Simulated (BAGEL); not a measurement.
**GeH3O (SMILES [OH][GeH2]): UHF/STO-3G (density fitting with qzvpp-jkfit)**

Aim: the energy change on altering one bond length of GeH3O at UHF/STO-3G (density fitting with qzvpp-jkfit), from 2 runs. 

The calculation is run with BAGEL 1.2.2.

4 further runs of the same task are left out: 2 that didn't finish, 2 set aside as unsound or not needed. Runs told in other sessions of the task aren't counted.

### 1 Starting point

GeH3O: 5 atoms, total charge 0, spin state doublet. As SMILES, `[OH][GeH2]`. The coordinates come from a PBE0-D4/def2-TZVP relaxation. This is one conformer, not always the lowest.

Bond lengths: O1–Ge2 1.786 Å, O1–H3 0.960 Å, Ge2–H4 1.546 Å, Ge2–H5 1.557 Å. Angles: O1–Ge2–H4 103.8°, O1–Ge2–H5 108.9°, Ge2–O1–H3 112.6°, H4–Ge2–H5 111.8°.

### 2 The energy at UHF/STO-3G (density fitting with qzvpp-jkfit)

File input.json:

```json
{ "bagel": [

{
  "title": "molecule",
  "basis": "sto-3g",
  "df_basis": "qzvpp-jkfit",
  "angstrom": true,
  "geometry": [
    { "atom": "O", "xyz": [    0.355500,   -1.075800,    0.460700 ] },
    { "atom": "Ge", "xyz": [   -0.520100,    0.416100,    0.017700 ] },
    { "atom": "H", "xyz": [    1.097400,   -0.907600,    1.046500 ] },
    { "atom": "H", "xyz": [   -1.396800,   -0.014400,   -1.180300 ] },
    { "atom": "H", "xyz": [    0.513900,    1.508000,   -0.385900 ] }
  ]
},
{ "title": "uhf", "nopen": 1 },
{ "title": "print", "file": "orbitals.molden", "orbitals": true }

]}
```

Command:

```console
$ BAGEL_NUM_THREADS=1 BAGEL input.json > input.out
```

Output:

```text
* using 1 threads per process

  ===============================================================
  ===============================================================

  *** Geometry ***

  { "atom" : "O", "xyz" : [      0.671798,     -2.032967,      0.870597 ] },
  { "atom" : "Ge", "xyz" : [     -0.982847,      0.786315,      0.033448 ] },
  { "atom" : "H", "xyz" : [      2.073785,     -1.715115,      1.977598 ] },
  { "atom" : "H", "xyz" : [     -2.639569,     -0.027212,     -2.230444 ] },
  { "atom" : "H", "xyz" : [      0.971130,      2.849707,     -0.729245 ] },

  Number of auxiliary basis functions:      397

  Since a DF basis is specified, we compute 2- and 3-index integrals:
    o Being stored without compression. Storage requirement is 0.002 GB

  Number of basis functions:       26
  Number of electrons      :       43

    * METHOD: MOLECULE                             0.07

  *** Open-shell HF ***

  === Nuclear Repulsion ===
   113.0837636806

      * DIIS with orbital gradients will be used.

  === UHF iteration (sto-3g) ===
      0      -2127.23436077          0.02865453           0.02
      1      -2127.28196054          0.00939986           0.01
      2      -2127.28788029          0.00334685           0.01
      3      -2127.28869623          0.00097315           0.02
      4      -2127.28899709          0.00027386           0.02
      5      -2127.28904986          0.00005605           0.02
      6      -2127.28905466          0.00002125           0.02
      7      -2127.28905574          0.00000997           0.01
      8      -2127.28905598          0.00000492           0.01
      9      -2127.28905604          0.00000197           0.01
     10      -2127.28905604          0.00000077           0.01
     11      -2127.28905604          0.00000043           0.01
     12      -2127.28905604          0.00000014           0.01
     13      -2127.28905604          0.00000004           0.01
     14      -2127.28905604          0.00000001           0.01
     15      -2127.28905604          0.00000001           0.02
    * SCF iteration converged.

    * S^2 (UHF) is 0.7532

    * Permanent dipole moment:
           (   -0.045197,    -0.549377,    -0.334514) a.u.

    * METHOD: UHF                                  0.29

    * METHOD: PRINT                                0.00

  ===============================================================
```

It took 0.56 s on 1 thread of AMD EPYC 9R45 (Zen 5), shared host.

### 3 The distorted shape, same level

File hf.json:

```json
{ "bagel": [

{
  "title": "molecule",
  "basis": "sto-3g",
  "df_basis": "qzvpp-jkfit",
  "angstrom": true,
  "geometry": [
    { "atom": "O", "xyz": [       0.132916,      -1.126263,       0.284949 ] },
    { "atom": "Ge", "xyz": [      -0.742684,       0.365637,      -0.158051 ] },
    { "atom": "H", "xyz": [       1.097400,      -0.907600,       1.046500 ] },
    { "atom": "H", "xyz": [      -1.619384,      -0.064863,      -1.356051 ] },
    { "atom": "H", "xyz": [       0.291316,       1.457537,      -0.561651 ] }
  ]
},

{
  "title": "uhf",
  "charge": 0,
  "nopen": 1
},

{
  "title": "print",
  "file": "orbitals.molden",
  "orbitals": true
}

]}
```

Command:

```console
$ BAGEL_NUM_THREADS=1 BAGEL hf.json > hf.out
```

Output:

```text
* using 1 threads per process

  ===============================================================
  ===============================================================

  *** Geometry ***

  { "atom" : "O", "xyz" : [      0.251175,     -2.128329,      0.538476 ] },
  { "atom" : "Ge", "xyz" : [     -1.403469,      0.690954,     -0.298673 ] },
  { "atom" : "H", "xyz" : [      2.073785,     -1.715115,      1.977598 ] },
  { "atom" : "H", "xyz" : [     -3.060192,     -0.122573,     -2.562565 ] },
  { "atom" : "H", "xyz" : [      0.550507,      2.754346,     -1.061367 ] },

  Number of auxiliary basis functions:      397

  Since a DF basis is specified, we compute 2- and 3-index integrals:
    o Being stored without compression. Storage requirement is 0.002 GB

  Number of basis functions:       26
  Number of electrons      :       43

    * METHOD: MOLECULE                             0.07

  *** Open-shell HF ***

  === Nuclear Repulsion ===
   111.4435353636

      * DIIS with orbital gradients will be used.

  === UHF iteration (sto-3g) ===
      0      -2127.16557088          0.03551099           0.02
      1      -2127.22307339          0.01637780           0.02
      2      -2127.23560788          0.00764248           0.02
      3      -2127.23841830          0.00123173           0.02
      4      -2127.23886688          0.00036701           0.02
      5      -2127.23896093          0.00008866           0.02
      6      -2127.23897346          0.00003078           0.01
      7      -2127.23898051          0.00001197           0.01
      8      -2127.23898451          0.00000596           0.02
      9      -2127.23898793          0.00000484           0.02
     10      -2127.23898907          0.00000487           0.02
     11      -2127.23898972          0.00000485           0.02
     12      -2127.23899150          0.00000478           0.02
     13      -2127.23899739          0.00000390           0.02
     14      -2127.23900357          0.00000241           0.02
     15      -2127.23900469          0.00000127           0.01
     16      -2127.23900475          0.00000033           0.02
     17      -2127.23900475          0.00000010           0.02
     18      -2127.23900475          0.00000005           0.02
     19      -2127.23900475          0.00000003           0.02
     20      -2127.23900475          0.00000001           0.02
     21      -2127.23900475          0.00000001           0.02
     22      -2127.23900475          0.00000001           0.02
    * SCF iteration converged.

    * S^2 (UHF) is 0.7579

    * Permanent dipole moment:
           (    0.043726,    -0.530488,    -0.252849) a.u.

    * METHOD: UHF                                  0.41

    * METHOD: PRINT                                0.00

  ===============================================================
```

Wall time 0.68 s (1 thread of AMD EPYC 9R45 (Zen 5), shared host).

### 4 Outcome

Level: UHF/STO-3G (density fitting with qzvpp-jkfit).

| quantity | value |
| --- | --- |
| first shape: total energy | -2127.28906 Eh |
| first shape: dipole moment | 1.64 D |
| first shape: ⟨S²⟩ | 0.753 |
| distorted shape: total energy | -2127.23900 Eh |
| distorted shape: dipole moment | 1.50 D |
| distorted shape: ⟨S²⟩ | 0.758 |
| energy change with the O1–H3 bond stretched from 0.960 to 1.248 Å | 1.362 eV |

In words: With the O1–H3 bond stretched from 0.960 to 1.248 Å the energy rises by 1.36 eV (31 kcal/mol). The first shape isn't relaxed at this level, so the change isn't measured from a minimum. The minimal basis adds a large error of its own.
